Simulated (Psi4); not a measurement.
**CAM-B3LYP/def2-TZVP (sweep point 3) run of B2O2 (diboron dioxide)**

Aim: the vertical ionisation energy of B2O2 (diboron dioxide) at CAM-B3LYP/def2-TZVP (sweep point 3), from 2 runs. The job is set up through a Python script.

Program for the calculation: Psi4 1.11.

### 1 The structure to begin with

B2O2: 4 atoms, total charge 0, spin state singlet. SMILES: `O=BB=O`. The coordinates come from a GFN2-xTB relaxation.

Bond lengths: O1–B2 1.188 Å, B2–B3 1.619 Å, B3–O4 1.188 Å. Angles: O1–B2–B3 179.4°, B2–B3–O4 179.6°.

### 2 The energy at CAM-B3LYP/def2-TZVP (sweep point 3)

File calc.py:

```python
import psi4

psi4.set_memory('1600 MB')
psi4.set_num_threads(1)
psi4.set_output_file('b2o2.out', False)

mol = psi4.geometry("""
0 1
O     -0.733460     0.451810     1.802120
B     -0.300580     0.189000     0.727450
B      0.295060    -0.182970    -0.731290
O      0.738970    -0.457840    -1.798280
symmetry c1
""")

options = {'basis': 'def2-TZVP', 'puream': True, 'scf_type': 'pk', 'dft_radial_points': 99, 'dft_spherical_points': 590}
psi4.set_options(options)

e = psi4.energy('CAM-B3LYP')
print('E =', round(e, 9))
for k, v in sorted(psi4.core.scalar_variables().items()):
    print(f'{k:45s} {v:18.10f}')
```

Command:

```sh
$ python calc.py
```

b2o2.out:

```text
[...]
  Running in c1 symmetry.
[...]
  Nuclear repulsion =   67.367912062511181
[...]
  Multiplicity = 1
[...]
  Nalpha       = 13
  Nbeta        = 13
[...]
    Number of basis functions: 124
[...]
   @RKS iter   1:  -199.93169445302681   -9.52849e-01   7.63953e-03 ADIIS/DIIS
[...]
   @RKS iter   8:  -200.23852725954740   -5.87860e-08   5.05777e-07 DIIS
[...]
    Orbital Energies [Eh]
    ---------------------
    Doubly Occupied:
       1A    -19.241719     2A    -19.241711     3A     -6.890248
       4A     -6.889630     5A     -1.110129     6A     -1.109341
       7A     -0.614752     8A     -0.529931     9A     -0.517998
      10A     -0.484456    11A     -0.484455    12A     -0.459631
      13A     -0.459630
[...]
  @RKS Final Energy:  -200.23852725954740
   => Energetics <=
    Nuclear Repulsion Energy =             67.3679120625111807
    One-Electron Energy =                -406.3923543735552357
    Two-Electron Energy =                 157.3647414962769062
    DFT Exchange-Correlation Energy =     -18.5788264447802725
    Empirical Dispersion Energy =           0.0000000000000000
    VV10 Nonlocal Energy =                  0.0000000000000000
    Total Energy =                       -200.2385272595473964
[...]
 Multipole Moments:
 ------------------------------------------------------------------------------------
     Multipole            Electronic (a.u.)      Nuclear  (a.u.)        Total (a.u.)
 ------------------------------------------------------------------------------------
 L = 1.  Multiply by 2.5417464519 to convert [e a0] to [Debye]
 Dipole X            :         -0.0158366            0.0062520           -0.0095846
 Dipole Y            :          0.0173273           -0.0068359            0.0104915
 Dipole Z            :         -0.0111056            0.0043532           -0.0067524
 Magnitude           :                                                    0.0157331
[...]
```

On the terminal:

```text
E = -200.23852726
CURRENT ENERGY                                   -200.2385272595
CURRENT REFERENCE ENERGY                         -200.2385272595
DD SOLVATION ENERGY                                 0.0000000000
DFT FUNCTIONAL TOTAL ENERGY                      -200.2385272595
DFT TOTAL ENERGY                                 -200.2385272595
DFT VV10 ENERGY                                     0.0000000000
DFT XC ENERGY                                     -18.5788264448
GRID ELECTRONS ALPHA                               13.0000000286
GRID ELECTRONS BETA                                13.0000000286
GRID ELECTRONS TOTAL                               26.0000000573
NUCLEAR REPULSION ENERGY                           67.3679120625
ONE-ELECTRON ENERGY                              -406.3923543736
PCM POLARIZATION ENERGY                             0.0000000000
PE ENERGY                                           0.0000000000
SCF ITERATION ENERGY                             -200.2385272595
SCF ITERATIONS                                      8.0000000000
SCF TOTAL ENERGY                                 -200.2385272595
TWO-ELECTRON ENERGY                               157.3647414963
XC GRID RADIAL POINTS                              99.0000000000
XC GRID SPHERICAL POINTS                          590.0000000000
XC GRID TOTAL POINTS                           225648.0000000000
```

Wall time 15 s (1 thread of Intel Xeon Platinum 8488C (Sapphire Rapids), shared host); peak memory 0.99 GiB.

### 3 The doublet cation at the same level

File calc.py:

```python
import psi4

psi4.set_memory(1600000000)
psi4.set_num_threads(1)
psi4.set_output_file('output.dat', False)

m = psi4.geometry("""
1 2
O     -0.733460     0.451810     1.802120
B     -0.300580     0.189000     0.727450
B      0.295060    -0.182970    -0.731290
O      0.738970    -0.457840    -1.798280
symmetry c1
""")

options = {'basis': 'def2-TZVP', 'reference': 'uks', 'puream': True, 'scf_type': 'pk', 'dft_radial_points': 99, 'dft_spherical_points': 590, 'maxiter': 150}
psi4.set_options(options)

e, wfn = psi4.energy("cam-b3lyp", return_wfn=True)
print(f'total energy {e:.8f} hartree = {e * 27.211386:.5f} eV')
```

Command:

```sh
$ python calc.py
```

output.dat:

```text
[...]
  Running in c1 symmetry.
[...]
  Nuclear repulsion =   67.367912062511181
[...]
  Multiplicity = 2
[...]
  Nalpha       = 13
  Nbeta        = 12
[...]
    Number of basis functions: 124
[...]
   @UKS iter   1:  -199.60852860200967   -6.29684e-01   4.75466e-03 ADIIS/DIIS
[...]
   @UKS iter  10:  -199.73306030479097   -1.90580e-07   5.87255e-07 DIIS
[...]
   @S^2 Observed:                8.123091691E-01
[...]
    Orbital Energies [Eh]
    ---------------------
    Alpha Occupied:
       1A    -19.574152     2A    -19.573906     3A     -7.192576
       4A     -7.191942     5A     -1.439444     6A     -1.438855
       7A     -0.884442     8A     -0.831363     9A     -0.817426
      10A     -0.815204    11A     -0.801641    12A     -0.781066
      13A     -0.763148
    Alpha Virtual:
      14A     -0.316455    15A     -0.307165    16A     -0.159866
      17A     -0.140018    18A     -0.098383    19A     -0.086908
      20A     -0.047725    21A     -0.045062    22A     -0.003563
      23A      0.009848    24A      0.011713    25A      0.013025
[...]
  @UKS Final Energy:  -199.73306030479097
   => Energetics <=
    Nuclear Repulsion Energy =             67.3679120625111807
    One-Electron Energy =                -398.4746301978474321
    Two-Electron Energy =                 149.7351692175022606
    DFT Exchange-Correlation Energy =     -18.3615113869570088
    Empirical Dispersion Energy =           0.0000000000000000
    VV10 Nonlocal Energy =                  0.0000000000000000
    Total Energy =                       -199.7330603047909676
[...]
 Multipole Moments:
 ------------------------------------------------------------------------------------
     Multipole            Electronic (a.u.)      Nuclear  (a.u.)        Total (a.u.)
 ------------------------------------------------------------------------------------
 L = 1.  Multiply by 2.5417464519 to convert [e a0] to [Debye]
 Dipole X            :         -0.0167115            0.0062520           -0.0104594
 Dipole Y            :          0.0185387           -0.0068359            0.0117028
 Dipole Z            :         -0.0096130            0.0043532           -0.0052598
 Magnitude           :                                                    0.0165536
[...]
```

On the terminal:

```text
total energy -199.73306030 hartree = -5435.01340 eV
```

It took 25 s on 1 thread of Intel Xeon Platinum 8488C (Sapphire Rapids), shared host; peak memory 0.99 GiB.

### 4 What came out

At CAM-B3LYP/def2-TZVP (sweep point 3):

| quantity | value |
| --- | --- |
| singlet B2O2: total energy | -200.23853 Eh |
| singlet B2O2: dipole moment | 0.04 D |
| singlet B2O2: HOMO energy | -12.51 eV |
| singlet B2O2: LUMO energy | -1.27 eV |
| singlet B2O2: HOMO–LUMO gap | 11.24 eV |
| doublet cation: total energy | -199.73306 Eh |
| doublet cation: HOMO energy (highest over α and β) | -18.75 eV |
| doublet cation: LUMO energy (lowest over α and β) | -15.04 eV |
| doublet cation: ⟨S²⟩ | 0.812 |
| vertical ionisation energy (to the doublet cation) | 13.754 eV |

**Reading.** Removing an electron at fixed nuclei costs 13.75 eV (1327 kJ/mol). The negative HOMO energy of the first species, 12.51 eV, lies 1.25 eV below that difference.
